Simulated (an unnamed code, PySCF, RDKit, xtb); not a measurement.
# C3H5Na: from the formula to a structure, part 2 of 3

Task: start from the formula C3H5Na, draw up candidate structures, narrow them down in stages, and characterise the one that lies lowest at 298.15 K.

xtb, the unnamed code and PySCF; isolated molecules. The steps go on from the part before.

### Step 9. Thermal terms of the finalists

At 298.15 K and 1 atm, ideal gas, rigid rotor and harmonic oscillator:

```csv
label,SMILES,spin,point group,lowest mode (cm⁻¹),zero-point (kcal/mol),G − E (kcal/mol)
c098ar,[CH2]1[CH]2[CH2][Na]12 ‡,singlet,Cs,184,42.2,24.8
c042a,[CH3][CH][CH][Na] ‡,singlet,Cs,91,42.4,24.3
c465b,[CH3][CH][CH][Na] ‡,singlet,Cs,103,42.5,24.4
```

‡ marks the bonded skeleton alone, with all bonds drawn single: no Lewis structure was assigned that passes a check against the bond lengths.

### Step 10. Last filter: a higher level

Each finalist gets a single point at CCSD(T)/def2-TZVP.

c098ar, CCSD(T)/def2-TZVP:

input.yaml reads:

```yaml
crystal:
  periodic: [false, false, false]
  atoms:
    - {symbol: C, position_ang: [-1.228365, 1.311994, 0.581966]}
    - {symbol: C, position_ang: [-0.352829, 0.387853, -0.002309]}
    - {symbol: C, position_ang: [0.902753, 0.602690, -0.585013]}
    - {symbol: Na, position_ang: [0.942578, 1.369796, 1.765699]}
    - {symbol: H, position_ang: [-1.153264, 2.374919, 0.305888]}
    - {symbol: H, position_ang: [-2.207283, 0.984184, 0.937938]}
    - {symbol: H, position_ang: [-0.632183, -0.670132, 0.130613]}
    - {symbol: H, position_ang: [1.433178, -0.227586, -1.055916]}
    - {symbol: H, position_ang: [1.158413, 1.605408, -0.960336]}
basis:
  gaussian: {orbitals: def2-TZVP}
correlation: {method: ccsd_t, frozen_orbitals: {C: 1, Na: 1, H: 0}}
```

Launch:

```bash
$ dft run input.yaml --threads 2 --pin off --max-ram 4350MiB --events-out events.jsonl --progress --plain --runs-dir runs
```

The program printed (excerpt; [...] marks lines left out):

```text
Warning: RAYON_NUM_THREADS=2 ignored (pool sized by the plan → 2); use --threads N
Functional definition: HF
  name "HF"
[...]
1125 factors; integrals over basis functions are off by at most 1.2e-3 eV
[...]
mean field -7574.39778161 eV, -278.3539843629 hartree, gradient 7.4e-6 eV, S^2 0.000000; 0 other end points of the search recorded, 0 dependent functions left out
4 core orbitals not correlated: weight in the atoms' cores, before any rotation towards them, 1.000 or more for the frozen orbitals, at most 0.000 for the correlated occupied ones
reference -7574.39778161 eV, -278.3539843629 hartree; 13, 13 occupied and 138, 138 virtual orbitals, 1125 factors
second order -18.36019596 eV of doubles, -0.00000000 eV of singles
cycle   1  -18.74543835 eV  change   -3.9e-1 eV  update   9.1e-2
[...]
cycle   9  -19.23144686 eV  change   -2.7e-6 eV  update   2.0e-5
perturbative correction -0.74528542 eV, -0.0273887340 hartree
Total energy: -7594.37451388 eV, -279.0881157332 hartree
```

Wall time 36 s (2 threads of Arm Neoverse V1, shared host); peak memory 1.3 GiB.

### Step 11. c042a at CCSD(T)/def2-TZVP

input.yaml reads:

```yaml
crystal:
  periodic: [false, false, false]
  atoms:
    - symbol: C
      position_ang: [-0.780600, 1.667152, 0.574260]
    - symbol: C
      position_ang: [0.084399, 1.007376, -0.461219]
    - symbol: C
      position_ang: [0.690974, -0.186312, -0.350905]
    - symbol: Na
      position_ang: [0.480184, -1.456731, 1.539087]
    - symbol: H
      position_ang: [-0.872354, 1.040677, 1.481066]
    - symbol: H
      position_ang: [-0.377680, 2.646890, 0.888732]
    - symbol: H
      position_ang: [-1.802585, 1.859147, 0.200346]
    - symbol: H
      position_ang: [0.190494, 1.617966, -1.379502]
    - symbol: H
      position_ang: [1.276696, -0.464006, -1.245511]
basis:
  gaussian: {orbitals: def2-TZVP}
correlation: {method: ccsd_t, frozen_orbitals: {C: 1, Na: 1, H: 0}}
```

Launch:

```bash
$ dft run input.yaml --threads 2 --pin off --max-ram 4350MiB --events-out events.jsonl --progress --plain --runs-dir runs
```

The program printed (excerpt; [...] marks lines left out):

```text
Warning: RAYON_NUM_THREADS=2 ignored (pool sized by the plan → 2); use --threads N
[... 2 set-up lines as earlier in the session ...]
[...]
1128 factors; integrals over basis functions are off by at most 1.2e-3 eV
[...]
mean field -7574.05285470 eV, -278.3413085328 hartree, gradient 3.0e-6 eV, S^2 0.000000; 0 other end points of the search recorded, 0 dependent functions left out
4 core orbitals not correlated: weight in the atoms' cores, before any rotation towards them, 1.000 or more for the frozen orbitals, at most 0.000 for the correlated occupied ones
reference -7574.05285470 eV, -278.3413085328 hartree; 13, 13 occupied and 138, 138 virtual orbitals, 1128 factors
second order -18.24203143 eV of doubles, -0.00000000 eV of singles
cycle   1  -18.69895510 eV  change   -4.6e-1 eV  update   9.3e-2
[...]
cycle  11  -19.21955316 eV  change    2.0e-5 eV  update   1.3e-5
perturbative correction -0.73368055 eV, -0.0269622629 hartree
Total energy: -7594.00608840 eV, -279.0745763466 hartree
```

It took 38 s on 2 threads of Arm Neoverse V1, shared host; peak memory 1.3 GiB.

### Step 12. Free energies and the winner

Energies in kcal/mol from c098ar; G adds the thermal terms to the CCSD(T)/def2-TZVP energy. The columns left of the relaxed level are at the tight-binding geometries, except for labels with r, relaxed at the screening level.

```csv
label,SMILES,spin,r2SCAN-D4/def2-SVP,PBE0-D3(BJ)/def2-SVP,HF/def2-TZVP,MP2/def2-TZVP,CCSD(T)/def2-TZVP,G,share at equilibrium,T1
c098ar,[CH2]1[CH]2[CH2][Na]12 ‡,singlet,0.0,0.0,0.0,0.0,0.0,0.0,100.0 %,0.012
c042a,[CH3][CH][CH][Na] ‡,singlet,14.5,11.0,8.0,10.7,8.5,8.0,< 0.1 %,0.015
c465b,[CH3][CH][CH][Na] ‡,singlet,15.4,12.0,8.3,11.4,9.3,8.8,< 0.1 %,0.014
```

‡ marks the bonded skeleton alone, with all bonds drawn single: no Lewis structure was assigned that passes a check against the bond lengths.

Lowest found: c098ar, `[CH2]1[CH]2[CH2][Na]12` ‡, a singlet of point group Cs. Bond lengths: C1–C2 1.401 Å, C2–C3 1.401 Å, C1–Na4 2.473 Å, C2–Na4 2.402 Å, C3–Na4 2.473 Å, C1–H5 1.101 Å, C1–H6 1.092 Å, C2–H7 1.102 Å, C3–H8 1.092 Å, C3–H9 1.101 Å. Some angles: C1–C2–C3 129.2°, C1–C2–Na4 76.1°, C3–C2–Na4 76.1°, C2–C1–Na4 70.5°, C2–C3–Na4 70.5°, C1–Na4–C2 33.4°, C1–Na4–C3 61.6°, C2–Na4–C3 33.4°, C1–C2–H7 115.1°, C3–C2–H7 115.1°.

```xyz
9

C    -1.2284    1.3120    0.5820
C    -0.3528    0.3879   -0.0023
C     0.9028    0.6027   -0.5850
Na    0.9426    1.3698    1.7657
H    -1.1533    2.3749    0.3059
H    -2.2073    0.9842    0.9379
H    -0.6322   -0.6701    0.1306
H     1.4332   -0.2276   -1.0559
H     1.1584    1.6054   -0.9603
```

‡ marks the bonded skeleton alone, with all bonds drawn single: no Lewis structure was assigned that passes a check against the bond lengths.

### Step 13. Density, orbitals and dipole (PBE0/def2-TZVPD)

input.yaml reads:

```yaml
crystal:
  periodic: [false, false, false]
  atoms:
    - {symbol: C, position_ang: [-1.228365, 1.311994, 0.581966]}
    - {symbol: C, position_ang: [-0.352829, 0.387853, -0.002309]}
    - {symbol: C, position_ang: [0.902753, 0.602690, -0.585013]}
    - {symbol: Na, position_ang: [0.942578, 1.369796, 1.765699]}
    - {symbol: H, position_ang: [-1.153264, 2.374919, 0.305888]}
    - {symbol: H, position_ang: [-2.207283, 0.984184, 0.937938]}
    - {symbol: H, position_ang: [-0.632183, -0.670132, 0.130613]}
    - {symbol: H, position_ang: [1.433178, -0.227586, -1.055916]}
    - {symbol: H, position_ang: [1.158413, 1.605408, -0.960336]}
basis:
  gaussian:
    orbitals: def2-TZVPD
hamiltonian:
  xc: pbe0
output: {forces: true, orbitals: {seedname: orbitals}}
```

Launch:

```bash
$ dft run input.yaml --threads 2 --pin off --max-ram 4350MiB --events-out events.jsonl --progress --plain --runs-dir runs
```

The program printed (excerpt; [...] marks lines left out):

```text
Warning: RAYON_NUM_THREADS=2 ignored (pool sized by the plan → 2); use --threads N
[... 2 set-up lines as earlier in the session ...]
[...]
1107 factors; their error is unknown
[...]
mean field -7602.02430096 eV, -279.3692402231 hartree, gradient 1.3e-5 eV, S^2 0.000000; 0 other end points of the search recorded, 0 dependent functions left out
[...]
reference -7602.02434650 eV, -279.3692418967 hartree; 17, 17 occupied and 174, 174 virtual orbitals, 1107 factors
[...]
Atom 4 at    -1.153264     2.374919     0.305888 Å, force    -0.016093    -0.298791     0.091386 eV/Å
Atom 5 at    -2.207283     0.984184     0.937938 Å, force     0.303407     0.090579    -0.104855 eV/Å
Atom 6 at    -0.632183    -0.670132     0.130613 Å, force     0.075011     0.286478    -0.037141 eV/Å
Atom 7 at     1.433178    -0.227586    -1.055916 Å, force    -0.165204     0.246644     0.151973 eV/Å
Atom 8 at     1.158413     1.605408    -0.960336 Å, force    -0.063136    -0.283039     0.117364 eV/Å
Dipole moment:     0.665006     0.282001     1.043173 e Å
```

Run time: 5.4 s. Hardware: 2 threads of Arm Neoverse V1, shared host.

### Step 14. Frequencies after a tight-binding relaxation (GFN2-xTB)

start.xyz reads:

```xyz
9
c098ar
C     -1.228365     1.311994     0.581966
C     -0.352829     0.387853    -0.002309
C      0.902753     0.602690    -0.585013
Na     0.942578     1.369796     1.765699
H     -1.153264     2.374919     0.305888
H     -2.207283     0.984184     0.937938
H     -0.632183    -0.670132     0.130613
H      1.433178    -0.227586    -1.055916
H      1.158413     1.605408    -0.960336
```

Launch:

```bash
$ xtb start.xyz --gfn 2 --ohess tight
```

The program printed:

```text
* xtb version 6.7.1
   ID    Z sym.   atoms
    1    6 C      1-3
    2   11 Na     4
    3    1 H      5-9

           -------------------------------------------------
          |                Calculation Setup                |
           -------------------------------------------------

          program call               : xtb start.xyz --gfn 2 --ohess tight
          coordinate file            : start.xyz
          omp threads                :                     2

           -------------------------------------------------
          |                 G F N 2 - x T B                 |
           -------------------------------------------------

      * Hamiltonian:
        H0-scaling (s, p, d)           1.850000    2.230000    2.230000
        zeta-weighting                 0.500000
      * Dispersion:
        s8                             2.700000
        a1                             0.520000
        a2                             5.000000
        s9                             5.000000
      * Repulsion:
        kExp                           1.500000    1.000000
        rExp                           1.000000
      * Coulomb:
        alpha                          2.000000
        third order                    shell-resolved
        anisotropic                    true
        a3                             3.000000
        a5                             4.000000
        cn-shift                       1.200000
        cn-exp                         4.000000
        max-rad                        5.000000

          ...................................................
          :                      SETUP                      :
          :.................................................:
          :  # basis functions                  21          :
          :  # atomic orbitals                  21          :
          :  # shells                           13          :
          :  # electrons                        18          :
          :  max. iterations                   250          :
          :  Hamiltonian                  GFN2-xTB          :
          :  restarted?                      false          :
          :  GBSA solvation                  false          :
          :  PC potential                    false          :
          :  electronic temp.          300.0000000     K    :
          :  accuracy                    1.0000000          :
          :  -> integral cutoff          0.2500000E+02      :
          :  -> integral neglect         0.1000000E-07      :
          :  -> SCF convergence          0.1000000E-05 Eh   :
          :  -> wf. convergence          0.1000000E-03 e    :
          :  Broyden damping             0.4000000          :
          :  net charge                          0          :
          :  unpaired electrons                  0          :
          ...................................................

 iter      E             dE          RMSdq      gap      omega  full diag
   1     -8.6340685 -0.863407E+01  0.169E+01    0.38       0.0  T
   2     -9.0943914 -0.460323E+00  0.117E+01    4.41       1.0  T
   3     -9.1886645 -0.942731E-01  0.722E+00    3.61       1.0  T
   4     -9.2095539 -0.208894E-01  0.518E+00    2.31       1.0  T
   5     -9.2193985 -0.984460E-02  0.448E+00    1.69       1.0  T
   6     -8.7611660  0.458233E+00  0.158E+01    0.15       1.0  T
   7     -9.2221785 -0.461012E+00  0.392E+00    1.29       1.0  T
   8     -9.2211090  0.106949E-02  0.386E+00    1.40       1.0  T
   9     -9.2297306 -0.862167E-02  0.307E+00    0.75       1.0  T
  10     -9.2320971 -0.236645E-02  0.280E+00    0.56       1.0  T
  11     -9.2314271  0.670039E-03  0.293E+00    0.61       1.0  T
  12     -9.2326675 -0.124041E-02  0.273E+00    0.51       1.0  T
  13     -8.7936314  0.439036E+00  0.158E+01    0.12       1.0  T
  14     -9.1926833 -0.399052E+00  0.800E+00    3.23       1.0  T
  15     -9.2214074 -0.287240E-01  0.321E+00    1.42       1.0  T
  16     -9.2288140 -0.740660E-02  0.278E+00    0.83       1.0  T
  17     -9.2344706 -0.565659E-02  0.230E+00    0.38       1.0  T
  18     -8.7158268  0.518644E+00  0.174E+01    0.21       1.0  T
  19     -9.1793997 -0.463573E+00  0.946E+00    3.86       1.0  T
  20     -9.2083861 -0.289864E-01  0.494E+00    2.40       1.0  T
  21     -9.2286385 -0.202524E-01  0.263E+00    0.84       1.0  T
  22     -9.2442836 -0.156451E-01  0.522E-01    0.11       1.0  T
  23     -9.2317835  0.125000E-01  0.243E+00    0.59       1.0  T
  24     -8.8140313  0.417752E+00  0.153E+01    0.11       1.0  T
  25     -9.1860213 -0.371990E+00  0.847E+00    3.65       1.0  T
  26     -9.2168935 -0.308722E-01  0.403E+00    1.75       1.0  T
  27     -9.2314989 -0.146054E-01  0.248E+00    0.62       1.0  T
[... 210 lines of this table left out ...]
 238     -8.9603431  0.270956E+00  0.121E+01    0.05       1.0  T
 239     -9.1919678 -0.231625E+00  0.739E+00    3.42       1.0  T
 240     -9.2229318 -0.309639E-01  0.348E+00    1.28       1.0  T
 241     -9.2361777 -0.132460E-01  0.202E+00    0.29       1.0  T
 242     -8.6967270  0.539451E+00  0.177E+01    0.34       1.0  T
 243     -9.1695487 -0.472822E+00  0.988E+00    4.02       1.0  T
 244     -9.2142034 -0.446547E-01  0.432E+00    1.95       1.0  T
 245     -9.2313498 -0.171465E-01  0.254E+00    0.63       1.0  T
 246     -8.8984205  0.332929E+00  0.135E+01    0.07       1.0  T
 247     -9.1858309 -0.287410E+00  0.815E+00    3.71       1.0  T
 248     -9.2195321 -0.337012E-01  0.384E+00    1.54       1.0  T
 249     -9.2342501 -0.147180E-01  0.223E+00    0.40       1.0  T
 250     -8.7046368  0.529613E+00  0.175E+01    0.26       1.0  T

   *** convergence criteria cannot be satisfied within 250 iterations ***

         #    Occupation            Energy/Eh            Energy/eV
      -------------------------------------------------------------
         1        2.0000           -0.5543515             -15.0847
       ...           ...                  ...                  ...
         3        2.0000           -0.4855146             -13.2115
         4        2.0000           -0.4498592             -12.2413
         5        2.0000           -0.4222494             -11.4900
         6        2.0000           -0.3949525             -10.7472
         7        2.0000           -0.3851890             -10.4815
         8        2.0000           -0.3745772             -10.1928
         9        1.9865           -0.2723668              -7.4115 (HOMO)
        10        0.0135           -0.2628896              -7.1536 (LUMO)
        11                         -0.1245737              -3.3898
        12                         -0.0965979              -2.6286
        13                         -0.0335956              -0.9142
        14                          0.0774792               2.1083
       ...                                ...                  ...
        21                          0.5610796              15.2678
      -------------------------------------------------------------
                  HL-Gap            0.0094773 Eh            0.2579 eV
             Fermi-level           -0.2676282 Eh           -7.2825 eV

########################################################################
[ERROR] Program stopped due to fatal error
-3- Single point calculation terminated
-2- xtb_calculator_singlepoint: Electronic structure method terminated
-1- scf: Self consistent charge iterator did not converge
########################################################################
```

The run stopped without converging.

(Part 2 of 3 ends here.)
